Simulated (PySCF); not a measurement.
# B2BrH4NO: geometry, electronic excitations

Wanted: the electronic excitations of B2BrH4NO (`BOB(N)Br`), by calculation.

Computed with PySCF 2.14.0, with density-fitted response routines of our own, on a single molecule in the gas phase. Atoms count from 0, in the outputs and in this text.

**1. Starting geometry**

9 atoms, charge 0, multiplicity 1; geometry from: GFN2-xTB. The atoms were then displaced at random by about 0.01 Å, so the start is not that level's minimum.

Bonds of the start (Å): B0–O1 1.28, O1–B2 1.30, B2–N3 1.45, B2–Br4 1.92, B0–H5 1.17, B0–H6 1.21, N3–H7 1.00, N3–H8 0.96.

**2. Geometry optimisation at PBE0-D3(BJ)/def2-SVP**

Job settings and geometry (Å):

```
{"job": {"xc": "PBE0", "basis": "def2-SVP", "d3": "d3bj", "grid": 1, "shake": 0.01, "kind": "geom"}, "charge": 0, "multiplicity": 1}
B     -1.768290     0.489990     0.722100
O     -0.644220     0.129510     0.231030
B      0.455820    -0.287500    -0.327680
N      1.752880    -0.256830     0.316930
Br     0.407870    -0.980580    -2.112720
H     -2.456720    -0.259360     1.300860
H     -2.122540     1.632260     0.569890
H      1.865850     0.089240     1.250550
H      2.567170    -0.573890    -0.091320
```

On the command line:

```console
OMP_NUM_THREADS=1 python probes_run.py task.json out
```

This one command runs all jobs of the session in turn.

The program printed:

```text
step   0  E = -2755.43550717  max force = 0.073216
step   1  E = -2755.44427682  max force = 0.018342
step   2  E = -2755.44518409  max force = 0.005408
step   3  E = -2755.44558022  max force = 0.003503
step   4  E = -2755.44577403  max force = 0.001368
step   5  E = -2755.44582189  max force = 0.001293
step   6  E = -2755.44593899  max force = 0.001812
step   7  E = -2755.44598428  max force = 0.001439
step   8  E = -2755.44604933  max force = 0.001713
step   9  E = -2755.44621090  max force = 0.002742
step  10  E = -2755.44626234  max force = 0.001688
step  11  E = -2755.44634837  max force = 0.002052
step  12  E = -2755.44657316  max force = 0.003710
step  13  E = -2755.44683878  max force = 0.006195
step  14  E = -2755.44708086  max force = 0.004778
step  15  E = -2755.44747926  max force = 0.004823
step  16  E = -2755.44801796  max force = 0.004158
step  17  E = -2755.44810238  max force = 0.002222
step  18  E = -2755.44814797  max force = 0.001265
step  19  E = -2755.44819649  max force = 0.002874
step  20  E = -2755.44826979  max force = 0.003843
step  21  E = -2755.44842234  max force = 0.003584
step  22  E = -2755.44866257  max force = 0.002647
step  23  E = -2755.44885034  max force = 0.001150
step  24  E = -2755.44888432  max force = 0.001110
step  25  E = -2755.44890568  max force = 0.000248
step  26  E = -2755.44890083  max force = 0.000133
step  27  E = -2755.44890403  max force = 0.000085
optimisation converged
```

Run time: 2.1 min. Hardware: 1 thread of Arm Neoverse V1, shared host; peak memory 0.44 GiB.

Step by step:

| step | energy from step 0 (eV) | largest force component (eV/Å) |
| --- | --- | --- |
| 0 | 0.0000 | 3.7649 |
| 1 | -0.2386 | 0.9432 |
| 2 | -0.2633 | 0.2781 |
| 3 | -0.2741 | 0.1801 |
| 4 | -0.2794 | 0.0703 |
| 5 | -0.2807 | 0.0665 |
| 6 | -0.2839 | 0.0932 |
| 7 | -0.2851 | 0.0740 |
| 8 | -0.2869 | 0.0881 |
| 9 | -0.2913 | 0.1410 |
| 10 | -0.2927 | 0.0868 |
| 11 | -0.2950 | 0.1055 |
| 12 | -0.3011 | 0.1908 |
| 13 | -0.3083 | 0.3186 |
| 14 | -0.3149 | 0.2457 |
| 15 | -0.3258 | 0.2480 |
| 16 | -0.3404 | 0.2138 |
| 17 | -0.3427 | 0.1143 |
| 18 | -0.3440 | 0.0650 |
| 19 | -0.3453 | 0.1478 |
| 20 | -0.3473 | 0.1976 |
| 21 | -0.3514 | 0.1843 |
| 22 | -0.3580 | 0.1361 |
| 23 | -0.3631 | 0.0591 |
| 24 | -0.3640 | 0.0571 |
| 25 | -0.3646 | 0.0128 |
| 26 | -0.3645 | 0.0068 |
| 27 | -0.3645 | 0.0044 |

Distances of close pairs at the start and the end, largest changes first:

| bond | before (Å) | after (Å) | change (Å) |
| --- | --- | --- | --- |
| B0–O1 | 1.279 | 1.353 | +0.074 |
| O1–B2 | 1.302 | 1.373 | +0.070 |
| B2–N3 | 1.449 | 1.390 | -0.059 |
| N3–H8 | 0.965 | 1.009 | +0.045 |
| B0–H5 | 1.171 | 1.210 | +0.040 |
| B2–Br4 | 1.915 | 1.941 | +0.025 |
| N3–H7 | 1.002 | 1.012 | +0.010 |
| B0–H6 | 1.206 | 1.209 | +0.004 |

The final coordinates are the input of the step that follows.

| at the end point | value |
| --- | --- |
| point group (found at 0.08 Å tolerance) | C1 |
| rotational constants (GHz, main isotopes) | 4.663, 2.271, 1.540 |
| dipole moment (D) | 2.78 |

**3. Ultraviolet spectrum: PBE0/def2-TZVPD**

Job settings and geometry (Å):

```
{"job": {"kind": "uv", "xc": "PBE0", "basis": "def2-TZVPD"}, "charge": 0, "multiplicity": 1}
B     -1.781016     0.600893     0.391404
O     -0.428750     0.618329     0.418410
B      0.525050    -0.229398    -0.087617
N      1.780866    -0.287474     0.505206
Br     0.161109    -1.329165    -1.644512
H     -2.374371    -0.339839    -0.085991
H     -2.352895     1.550459     0.875151
H      2.006339     0.275836     1.315258
H      2.522773    -0.883977     0.169487
```

With the program's defaults for keys left out, this is: TDDFT PBE0/def2-TZVPD, vertical, gas phase, core orbitals frozen in the response.

The program printed:

```text
coarse grid: 37880 points
cycle   1  E = -2755.8752087121  dE = -5.285e-01  |g| = 7.134e-01  |ddm| = 2.687e+00
cycle   2  E = -2755.7520041868  dE =  1.232e-01  |g| = 1.075e+00  |ddm| = 1.278e+00
cycle   3  E = -2755.9567140581  dE = -2.047e-01  |g| = 1.237e-01  |ddm| = 8.272e-01
cycle   4  E = -2755.9593127510  dE = -2.599e-03  |g| = 4.380e-02  |ddm| = 1.162e-01
cycle   5  E = -2755.9596770016  dE = -3.643e-04  |g| = 1.378e-02  |ddm| = 3.757e-02
cycle   6  E = -2755.9597140756  dE = -3.707e-05  |g| = 2.337e-03  |ddm| = 1.176e-02
cycle   7  E = -2755.9597152269  dE = -1.151e-06  |g| = 7.823e-04  |ddm| = 2.603e-03
final grid: 79184 points
cycle   8  E = -2755.9597331483  dE =  9.783e-08  |g| = 1.059e-03  |ddm| = 6.644e-03
cycle   9  E = -2755.9597328913  dE =  2.570e-07  |g| = 1.482e-03  |ddm| = 2.180e-03
cycle  10  E = -2755.9597334250  dE = -5.337e-07  |g| = 9.908e-05  |ddm| = 1.256e-03
cycle  11  E = -2755.9597334267  dE = -1.677e-09  |g| = 6.985e-06  |ddm| = 6.451e-05
cycle  12  E = -2755.9597334267  dE = -1.046e-11  |g| = 4.760e-06  |ddm| = 1.126e-05
converged SCF energy = -2755.9597334267

Static polarisability (au): isotropic 62.550, principal 47.582 69.043 71.026

Singlet excitations
state   eV       nm        f      main configurations
  1   5.7399    216.0   0.00271   H-2->L 0.72, H->L 0.25
  2   6.2481    198.4   0.00147   H-1->L 0.85, H->L 0.10
  3   6.2938    197.0   0.02708   H->L 0.63, H-2->L 0.23, H-1->L 0.13
  4   6.8570    180.8   0.00020   H->L+1 0.96
  5   7.1548    173.3   0.01148   H-1->L+1 0.85, H-3->L 0.10
  6   7.2605    170.8   0.14570   H-3->L 0.85, H-1->L+1 0.09
  7   7.5163    165.0   0.01980   H-2->L+1 0.90
  8   7.5937    163.3   0.00246   H-1->L+3 0.62, H-1->L+2 0.22, H-1->L+4 0.11
  9   7.6679    161.7   0.06417   H->L+2 0.63, H-3->L+1 0.13
 10   7.8421    158.1   0.10478   H->L+3 0.72

Triplet excitations (Tamm-Dancoff, eV): 5.1612 5.9157 6.1623 6.5797
```

It took 38 s on 1 thread of Arm Neoverse V1, shared host; peak memory 0.94 GiB.

The orbitals next to the gap, with their largest atomic shares:

| orbital | eV | atoms |
| --- | --- | --- |
| HOMO−3 | -9.26 | N3 33 %, Br4 24 %, B2 17 % |
| HOMO−2 | -8.62 | B0 27 %, O1 25 %, Br4 16 % |
| HOMO−1 | -8.35 | Br4 82 %, B2 9 % |
| HOMO | -8.16 | Br4 48 %, N3 28 %, B2 12 % |
| LUMO | -0.96 | B0 49 %, O1 19 %, B2 8 % |
| LUMO+1 | -0.16 | B2 45 %, Br4 12 %, B0 11 % |
| LUMO+2 | 0.66 | Br4 40 %, B0 27 %, B2 9 % |

With each of the 10 states as a Gaussian band of 0.4 eV half-width at 1/e, the curve within the window shown has maxima at 196 nm (ε 1,200), 165 nm (ε 9,500) L/(mol cm). Beyond the last state computed it falls off for lack of states. The curve at chosen wavelengths:

| nm | ε (L/mol/cm) |
| --- | --- |
| 152 | 3186 |
| 156 | 6373 |
| 159 | 8235 |
| 163 | 9355 |
| 166 | 9417 |
| 170 | 8547 |
| 173 | 7096 |
| 177 | 4594 |
| 180 | 2921 |
| 184 | 1541 |
| 187 | 1137 |
| 191 | 1090 |
| 194 | 1167 |
| 198 | 1180 |
| 201 | 1078 |
| 205 | 842 |
| 208 | 648 |
| 212 | 428 |
| 215 | 307 |
| 219 | 196 |
| 222 | 141 |
| 226 | 91 |
| 229 | 64 |
| 233 | 38 |
| 236 | 25 |
| 240 | 14 |

Further results of this job:

| property | computed |
| --- | --- |
| dipole moment (D) | 2.46 |
| polarisability (Å³) | 9.27 |
| HOMO–LUMO gap (eV) | 7.20 |
| −ε(HOMO) (eV) | 8.16 |

**4. Results**

| quantity | value |
| --- | --- |
| point group | C1 |
| rotational constants (main isotopes) | 4.66, 2.27, 1.54 GHz |
| lowest singlet (PBE0/def2-TZVPD) | 5.74 eV (216 nm), f = 0.003 |
| brightest single state of those computed | state 6, 7.26 eV, f = 0.146 |
| lowest triplet | 5.16 eV |

**Reading.** The start of the PBE0/def2-SVP relaxation was shaken at random by about 0.01 Å, so part of the energy gained, and of the first lengths quoted, undoes that. Relaxing lowered the energy by 0.365 eV in 27 steps; the close pair that moved most is B0–O1, from 1.279 to 1.353 Å. The first singlet state (HOMO−2→LUMO 0.72, HOMO→LUMO 0.25) lies at 5.74 eV and is weak; of the 10 states computed, the strongest absorption comes from state 6 at 7.26 eV (the last state computed absorbs too, and its partners may lie past the list). The lowest triplet lies 0.58 eV below the lowest singlet (triplets in Tamm-Dancoff, singlets in full TDDFT).
